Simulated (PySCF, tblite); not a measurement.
**C5H7B2Cl3: geometry, infrared bands and NMR shifts**

What infrared bands and NMR shifts should C5H7B2Cl3 (`Cl/C=C1\C[C@H]1BCB(Cl)Cl`) show?

The runs use tblite 0.8.0 and PySCF 2.14.0, with density-fitted response routines of our own; the level of theory stands in each step. All values are computed, except where a source is named. Atoms are numbered from 0 throughout.

**1. The starting structure**

17 atoms, charge 0, multiplicity 1; geometry from: force field or distance geometry start.

Bonds of the start (Å): Cl0–C1 1.77, C1–C2 1.33, C2–C3 1.52, C3–C4 1.42, C4–B5 1.59, B5–C6 1.59, C6–B7 1.60, B7–Cl8 1.84, B7–Cl9 1.85, C4–C2 1.53, C1–H10 1.08, C3–H11 1.13, C3–H12 1.10, C4–H13 1.12, B5–H14 1.18, C6–H15 1.10, C6–H16 1.11.

**2. Relaxing the molecule with GFN2-xTB**

What the job is given:

```
{"job": {"kind": "relax", "xc": "GFN2-xTB", "basis": "xTB"}, "charge": 0, "multiplicity": 1}
Cl     3.057600     1.891400     1.215700
C      1.774200     1.485600     0.071100
C      1.532300     0.202900    -0.193100
C      1.783500    -1.284400    -0.043000
C      0.738100    -0.889200    -0.918200
B     -0.755900    -1.021100    -0.376700
C     -1.791200     0.173600    -0.550900
B     -2.333400     0.633900     0.878100
Cl    -1.210000     1.434500     2.095200
Cl    -4.133200     0.439600     1.282600
H      1.192500     2.263000    -0.390900
H      1.504100    -1.650900     0.983700
H      2.735800    -1.592500    -0.499300
H      0.953500    -0.897400    -2.018100
H     -1.107900    -2.032300     0.108500
H     -2.638400    -0.182300    -1.162300
H     -1.308600     1.037600    -1.047100
```

Run with:

```bash
> OMP_NUM_THREADS=1 python probes_run.py task.json out
```

The driver reads the jobs from task.json and runs them one after another.

The program printed:

```text
step      E/eV     max force
  0    -826.07425    3.726
  1    -826.47902    1.613
  2    -826.70233    1.561
  3    -826.77567    1.614
  4    -826.80827    0.402
  5    -826.82176    0.279
  6    -826.82800    0.204
  7    -826.83466    0.194
  8    -826.83855    0.154
  9    -826.84116    0.104
 10    -826.84327    0.120
 11    -826.84519    0.136
 12    -826.84691    0.099
 13    -826.84868    0.120
 14    -826.85081    0.156
 15    -826.85325    0.157
 16    -826.85541    0.120
 17    -826.85717    0.126
 18    -826.85902    0.103
 19    -826.86126    0.151
 20    -826.86343    0.137
 21    -826.86492    0.091
 22    -826.86584    0.082
 23    -826.86668    0.093
 24    -826.86766    0.094
 25    -826.86847    0.054
 26    -826.86893    0.042
 27    -826.86924    0.044
 28    -826.86964    0.062
 29    -826.87027    0.073
 30    -826.87108    0.074
 31    -826.87192    0.088
 32    -826.87270    0.086
 33    -826.87349    0.074
 34    -826.87427    0.074
 35    -826.87484    0.057
 36    -826.87517    0.040
 37    -826.87540    0.042
 38    -826.87568    0.045
 39    -826.87605    0.049
 40    -826.87648    0.058
 41    -826.87699    0.067
 42    -826.87768    0.072
 43    -826.87868    0.104
 44    -826.88004    0.111
 45    -826.88164    0.096
 46    -826.88335    0.133
 47    -826.88516    0.125
 48    -826.88688    0.101
 49    -826.88836    0.101
 50    -826.88962    0.092
 51    -826.88918    0.168
 52    -826.89196    0.135
 53    -826.89320    0.097
 54    -826.89536    0.087
 55    -826.89614    0.050
 56    -826.89676    0.077
 57    -826.89729    0.051
 58    -826.89778    0.046
 59    -826.89857    0.047
 60    -826.89929    0.049
 61    -826.89991    0.049
 62    -826.90040    0.066
 63    -826.90071    0.087
 64    -826.90116    0.064
 65    -826.90152    0.034
 66    -826.90172    0.033
 67    -826.90188    0.031
 68    -826.90206    0.034
 69    -826.90227    0.026
 70    -826.90253    0.036
 71    -826.90279    0.050
 72    -826.90313    0.058
 73    -826.90356    0.055
 74    -826.90410    0.058
 75    -826.90466    0.052
 76    -826.90511    0.045
 77    -826.90544    0.054
 78    -826.90585    0.056
 79    -826.90631    0.046
 80    -826.90673    0.041
 81    -826.90716    0.044
 82    -826.90763    0.051
 83    -826.90814    0.054
 84    -826.90872    0.052
 85    -826.90929    0.049
 86    -826.90978    0.057
 87    -826.91028    0.063
 88    -826.91092    0.064
 89    -826.91180    0.060
 90    -826.91291    0.062
 91    -826.91402    0.069
 92    -826.91491    0.071
 93    -826.91402    0.213
 94    -826.91620    0.074
 95    -826.91669    0.063
 96    -826.91801    0.076
 97    -826.91923    0.106
 98    -826.92130    0.123
 99    -826.92467    0.146
100    -826.92810    0.224
101    -826.93387    0.165
102    -826.93711    0.149
103    -826.93985    0.178
104    -826.94338    0.252
105    -826.94832    0.236
106    -826.95371    0.141
107    -826.95661    0.220
108    -826.95898    0.195
109    -826.96114    0.144
110    -826.96380    0.104
111    -826.96540    0.117
112    -826.96639    0.173
113    -826.96781    0.078
114    -826.96906    0.072
115    -826.97043    0.093
116    -826.97254    0.096
117    -826.97532    0.115
118    -826.97904    0.148
119    -826.98318    0.178
120    -826.98770    0.198
121    -826.99282    0.225
122    -826.99913    0.200
123    -827.00032    0.259
124    -827.00938    0.184
125    -827.01430    0.164
126    -827.02376    0.141
127    -827.02685    0.145
128    -827.03057    0.156
129    -827.03453    0.147
130    -827.03693    0.176
131    -827.03994    0.107
132    -827.04268    0.073
133    -827.04367    0.080
134    -827.04471    0.067
135    -827.04585    0.061
136    -827.04660    0.062
137    -827.04755    0.050
138    -827.04816    0.056
139    -827.04865    0.050
140    -827.04913    0.046
141    -827.04960    0.043
142    -827.05002    0.039
143    -827.05032    0.045
144    -827.05062    0.038
145    -827.05089    0.038
146    -827.05111    0.029
147    -827.05128    0.035
148    -827.05144    0.029
149    -827.05159    0.025
150    -827.05170    0.027
151    -827.05177    0.027
152    -827.05182    0.018
153    -827.05187    0.015
154    -827.05191    0.012
155    -827.05195    0.016
156    -827.05200    0.019
157    -827.05205    0.014
158    -827.05210    0.016
159    -827.05214    0.014
160    -827.05218    0.012
161    -827.05220    0.009
```

The steps of the relaxation: (not every step is listed)

```csv
step,energy from step 0 (eV),largest force (eV/Å)
0,0.0000,3.7256
1,-0.4048,1.6132
2,-0.6281,1.5612
3,-0.7014,1.6145
4,-0.7340,0.4018
5,-0.7475,0.2790
6,-0.7537,0.2043
7,-0.7604,0.1945
8,-0.7643,0.1541
22,-0.7916,0.0824
36,-0.8009,0.0402
50,-0.8154,0.0921
64,-0.8269,0.0637
78,-0.8316,0.0558
92,-0.8407,0.0714
106,-0.8795,0.1414
120,-0.9135,0.1978
134,-0.9705,0.0669
148,-0.9772,0.0294
156,-0.9778,0.0188
157,-0.9778,0.0142
158,-0.9778,0.0164
159,-0.9779,0.0142
160,-0.9779,0.0116
161,-0.9779,0.0085
```

Distances of close pairs at the start and the end, largest changes first:

```csv
bond,before (Å),after (Å),change (Å)
B7–Cl9,1.855,1.719,-0.136
C3–C4,1.420,1.536,+0.116
B7–Cl8,1.840,1.724,-0.116
C2–C3,1.516,1.448,-0.067
C4–B5,1.595,1.542,-0.052
C3–H11,1.125,1.081,-0.045
C2–C4,1.533,1.490,-0.043
C4–H13,1.121,1.086,-0.035
```

The next job starts from the end point, and lists it.

**3. Vibrational analysis with GFN2-xTB**

What the job is given:

```
{"job": {"kind": "ir", "xc": "GFN2-xTB", "basis": "xTB"}, "charge": 0, "multiplicity": 1}
Cl     3.499551     1.081730     1.814850
C      1.973359     1.062169     0.990121
C      1.642151     0.100336     0.172266
C      1.917267    -1.145241    -0.513640
C      0.591733    -0.407730    -0.754273
B     -0.724821    -0.884023    -0.107674
C     -2.110938    -0.315924    -0.636387
B     -2.432714     0.983724     0.202600
Cl    -1.661033     2.479800    -0.168332
Cl    -3.489185     0.938993     1.557323
H      1.349350     1.912533     1.214160
H      1.885824    -2.064502     0.053382
H      2.646832    -1.147714    -1.311017
H      0.543847     0.143138    -1.688954
H     -0.703338    -1.606414     0.812254
H     -2.900974    -1.053609    -0.507407
H     -2.033907    -0.065236    -1.693764
```

The program printed:

```text
mode    cm-1     km/mol
  1      16.3      0.19
  2      17.5      0.08
  3      29.7      0.36
  4      84.7      0.51
  5     124.4      0.38
  6     159.9      0.72
  7     188.8      0.77
  8     238.8      1.19
  9     259.1      5.30
 10     288.0      1.81
 11     334.9      1.14
 12     368.0      1.65
 13     429.1      5.39
 14     459.1      2.45
 15     516.6      5.40
 16     675.2     39.54
 17     719.5     45.36
 18     728.6     24.71
 19     754.7     14.07
 20     795.1      4.38
 21     842.9     33.07
 22     867.4     22.85
 23     946.5     50.78
 24     964.3      9.51
 25     986.6    310.36
 26    1011.1     79.99
 27    1030.4     14.03
 28    1048.7     74.73
 29    1053.3     46.41
 30    1087.2     32.68
 31    1111.4    171.25
 32    1126.4     13.95
 33    1168.9     84.35
 34    1213.5     22.59
 35    1299.5    179.82
 36    1424.4      6.22
 37    1459.8      2.69
 38    1862.8      4.76
 39    2650.6     78.58
 40    2998.1      9.48
 41    3012.0     15.63
 42    3016.1     33.64
 43    3072.0      8.80
 44    3073.6     12.00
 45    3079.2     12.16
```

Which atoms move in the most intense modes:

```csv
cm⁻¹,km/mol,atoms
946,50.8,"C6 26 %, B5 21 %, H14 16 %, H16 14 %"
987,310.4,"B7 35 %, C6 20 %, C2 15 %"
1011,80.0,"B7 23 %, C2 21 %, C6 14 %, C3 13 %"
1049,74.7,"H12 25 %, H11 19 %, C3 19 %"
1111,171.2,"H15 46 %, H16 32 %, C6 14 %"
1169,84.3,"H13 38 %, B5 21 %, H10 12 %"
1300,179.8,"C4 39 %, H13 29 %, B5 11 %"
2651,78.6,H14 92 %
```

**4. Shielding tensors: PBE0/pcSseg-1**

Settings changed since step 3:

```diff
@@ -1,2 +1,2 @@
-{"job": {"kind": "ir", "xc": "GFN2-xTB", "basis": "xTB"}, "charge": 0, "multiplicity": 1}
+{"job": {"kind": "nmr", "xc": "PBE0", "basis": "pcSseg-1"}, "charge": 0, "multiplicity": 1}
 Cl     3.499551     1.081730     1.814850
```

Level: GIAO PBE0/pcSseg-1 NMR shielding, non-relativistic, gas phase.

The program printed:

```text
coarse grid: 16816 points
cycle   1  E = -1624.1221046435  dE =  1.469e+00  |g| = 4.324e-01  |ddm| = 3.937e+00
cycle   2  E = -1624.1158434562  dE =  6.261e-03  |g| = 4.777e-01  |ddm| = 8.469e-01
cycle   3  E = -1624.1712433347  dE = -5.540e-02  |g| = 9.777e-02  |ddm| = 4.878e-01
cycle   4  E = -1624.1733161978  dE = -2.073e-03  |g| = 4.290e-02  |ddm| = 1.293e-01
cycle   5  E = -1624.1737415222  dE = -4.253e-04  |g| = 1.065e-02  |ddm| = 4.208e-02
cycle   6  E = -1624.1737693067  dE = -2.778e-05  |g| = 2.606e-03  |ddm| = 1.322e-02
cycle   7  E = -1624.1737708056  dE = -1.499e-06  |g| = 1.071e-03  |ddm| = 3.520e-03
final grid: 151304 points
cycle   8  E = -1624.2268137478  dE = -5.244e-05  |g| = 8.942e-03  |ddm| = 3.507e-02
cycle   9  E = -1624.2268054885  dE =  8.259e-06  |g| = 1.021e-02  |ddm| = 1.809e-02
cycle  10  E = -1624.2268328527  dE = -2.736e-05  |g| = 1.657e-03  |ddm| = 1.128e-02
cycle  11  E = -1624.2268333978  dE = -5.451e-07  |g| = 5.190e-04  |ddm| = 1.997e-03
cycle  12  E = -1624.2268334601  dE = -6.228e-08  |g| = 1.270e-04  |ddm| = 4.775e-04
cycle  13  E = -1624.2268334637  dE = -3.578e-09  |g| = 3.880e-05  |ddm| = 1.662e-04
cycle  14  E = -1624.2268334640  dE = -3.683e-10  |g| = 9.137e-06  |ddm| = 4.525e-05
converged SCF energy = -1624.2268334640

GIAO shielding tensors (ppm)
atom      isotropic    diamagn.    paramagn.     s11        s22        s33       span
  0 Cl     733.748    1144.478    -410.730    514.966    711.384    974.894    459.928
  1 C       63.757     249.575    -185.818    -20.478     91.898    119.851    140.329
  2 C       52.517     260.826    -208.309    -29.056     18.520    168.088    197.144
  3 C      168.801     255.346     -86.545    145.233    163.916    197.254     52.021
  4 C      157.395     252.525     -95.130    111.455    158.137    202.594     91.139
  5 B       21.623     192.176    -170.553    -46.124     -4.602    115.595    161.719
  6 C      137.647     256.313    -118.665     76.928    151.033    184.981    108.053
  7 B       41.134     191.631    -150.497     -0.873     36.728     87.548     88.420
  8 Cl     660.187    1149.619    -489.432    370.535    725.406    884.620    514.085
  9 Cl     648.706    1147.124    -498.417    363.213    720.053    862.853    499.641
 10 H       25.351      30.803      -5.452     18.714     26.690     30.650     11.936
 11 H       29.861      30.983      -1.122     25.044     26.569     37.970     12.927
 12 H       29.712      30.114      -0.403     25.156     25.859     38.121     12.965
 13 H       29.486      32.903      -3.417     24.439     28.411     35.608     11.169
 14 H       25.221      31.450      -6.229     19.066     27.311     29.287     10.221
 15 H       28.811      29.761      -0.949     25.608     27.987     32.839      7.231
 16 H       28.924      31.829      -2.906     25.989     28.018     32.765      6.777
```

It took 2.5 min on 1 thread of Intel Xeon at 2.50GHz, shared host; peak memory 1.1 GiB.

Shifts follow as δ = σ(reference) − σ, with reference shieldings (ppm) from runs at the same level and on the same kind of geometry: 1H TMS 31.72, 13C TMS 186.9, 11B BF3·OEt2 100.1, 35Cl HCl 950. The references are single molecules in the gas phase. Atoms listed in one row are averaged.

```csv
atoms,environment,σ (ppm),δ (ppm),δ scaled to CDCl3
C2,fully substituted alkene carbon,52.5,134.4,129.3
C1,alkene CH,63.8,123.2,118.3
C6,sp3 CH2 bonded to 2 B,137.6,49.3,46.2
C4,three-membered-ring carbon,157.4,29.5,26.9
C3,three-membered-ring carbon,168.8,18.1,15.8
H14,hydrogen on a boron bonded to 2 C,25.22,6.50,–
H10,hydrogen on an alkene CH,25.35,6.37,6.11
H15,hydrogen on an sp3 CH2 bonded to 2 B,28.81,2.91,2.84
H16,hydrogen on an sp3 CH2 bonded to 2 B,28.92,2.79,2.74
H13,hydrogen on a three-membered-ring carbon,29.49,2.23,2.21
H12,hydrogen on a three-membered-ring carbon,29.71,2.01,2.00
H11,hydrogen on a three-membered-ring carbon,29.86,1.86,1.85
"Cl8, Cl9",chlorine bonded to B,654,295,–
Cl0,chlorine bonded to C,734,216,–
B5,"boron bonded to 2 C, H",21.6,78.4,–
B7,"boron bonded to C, 2 Cl",41.1,58.9,–
```

The scaled column applies a straight-line fit of computed shieldings to shifts measured in CDCl3, with any fitted terms for Cl, Br or S neighbours (root-mean-square error 0.16 ppm for H, 1.9 ppm for C).

Charges from the same density, by scheme (e):

```csv
atoms,Mulliken,IAO,Hirshfeld,ESP fit
Cl0,-0.09,-0.04,-0.05,-0.06
C1,-0.14,-0.18,-0.04,-0.34
C2,-0.08,0.02,-0.01,0.20
C3,-0.09,-0.27,-0.07,-0.37
C4,-0.41,-0.27,-0.11,-0.17
B5,0.38,0.19,0.17,0.26
C6,-0.59,-0.55,-0.22,-0.32
B7,0.39,0.16,0.18,0.22
"Cl8, Cl9",-0.16,-0.04,-0.05,-0.11
```

Mayer bond orders: Cl0–C1 1.07, C1–C2 1.83, C2–C3 0.98, C3–C4 0.95, C4–B5 0.99, B5–C6 0.97, C6–B7 1.03, B7–Cl8 1.17, B7–Cl9 1.19, C4–C2 0.88.

Ring of atoms C2, C3, C4: NICS(0) -33.0, NICS(1) -7.0, NICS(1)zz -18.8 ppm.

In rings of three or four atoms NICS is ruled by the nearby σ bonds, so it says little on aromaticity.

The fields below are evaluated on a grid from the run's orbitals.

Frontier orbitals at PBE0/pcSseg-1, with the share of their density that lies nearest to each atom:

```csv
orbital,energy (eV),lies on
HOMO,-7.37,"Cl0 33 %; C1, C2 about 26 % each"
LUMO,-1.98,"B5, B7 about 29 % each; H14 8 %; Cl8, Cl9 about 7 % each"
```

ELF in a plane through or near 6 of the atoms.

Ten even steps from ' ' (0.00) to '@' (1.00):
```
                                                        
                                                        
        ..----::                                        
      ::++####++..  --%%**      ..::..                  
      --##@@%%##....@@@@@@--  ..----..    ..::::..      
    ..++%%##++##==**@@@@@@--  ::----::  ..--++++--      
    ::**%%**==####..**@@##..  ..--==--::--++****==..    
    ::++%%%%##++==--====..      ..--::..++##**++--..    
    ..==****::..++%%%%**--..    ..--..##..**==--::      
        ..    ..++--++++##++--..--##@@%%**--..          
              ==%%%%++**######--####++##**::            
            ..==**::==**==%%**..%%%%====%%##::          
            --++==##::%%**%%##::##%%**@@@@@@**          
            --++******++====--..------##@@%%==          
            ..::------::....      ....::==--            
                                                        
                                                        
                                                        
                                                        
                                                        
```
The map spans 12.2 Å across and 9.9 Å up, centred on the molecule. Atoms in the plane (x, y in Å): C1 (-1.9, 1.5), C2 (-1.6, 0.3), C3 (-2.0, -1.2), C6 (2.1, -0.7), B7 (2.5, 0.9), H10 (-1.3, 2.3).

On the surface of density 0.002 e/bohr³ the electrostatic potential runs from -0.59 V near Cl0 to 1.39 V near B5.

**5. Results**

| quantity | value |
| --- | --- |
| strongest single infrared mode (GFN2-xTB) | 987 cm⁻¹, 310 km/mol |
| zero-point energy (GFN2-xTB) | 69.5 kcal/mol |
| 13C shifts against TMS (PBE0/pcSseg-1) | 134.4, 123.2, 49.3, 29.5, 18.1 ppm |
| 1H shifts against TMS (PBE0/pcSseg-1) | 6.50, 6.37, 2.91, 2.79, 2.23, 2.01, 1.86 ppm |
| 35Cl shifts against HCl (PBE0/pcSseg-1) | 295, 216 ppm |
| 11B shifts against BF3·OEt2 (PBE0/pcSseg-1) | 78.4, 58.9 ppm |
| surface potential, least and greatest | -0.59 V and 1.39 V |

What this shows: Relaxing lowered the energy by 0.978 eV in 161 steps; the bonded pair that moved most is B7–Cl9, from 1.855 to 1.719 Å. All 45 modes are real, so the xTB geometry is a minimum. The strongest single mode, at 987 cm⁻¹, is spread over several atoms, B7, C6, C2 among them. GFN2-xTB is a fitted tight-binding method: band positions and strengths are rough. Its intensities can rank the bands wrongly. At PBE0/pcSseg-1: Shielding is most anisotropic at Cl8, Cl9 (span 507 ppm, paramagnetic term -494 ppm). At PBE0/pcSseg-1, counted by nearest atom on the grid, the HOMO lies on Cl0 33 %; C1, C2 about 26 % each, the LUMO on B5, B7 about 29 % each; H14 8 %.
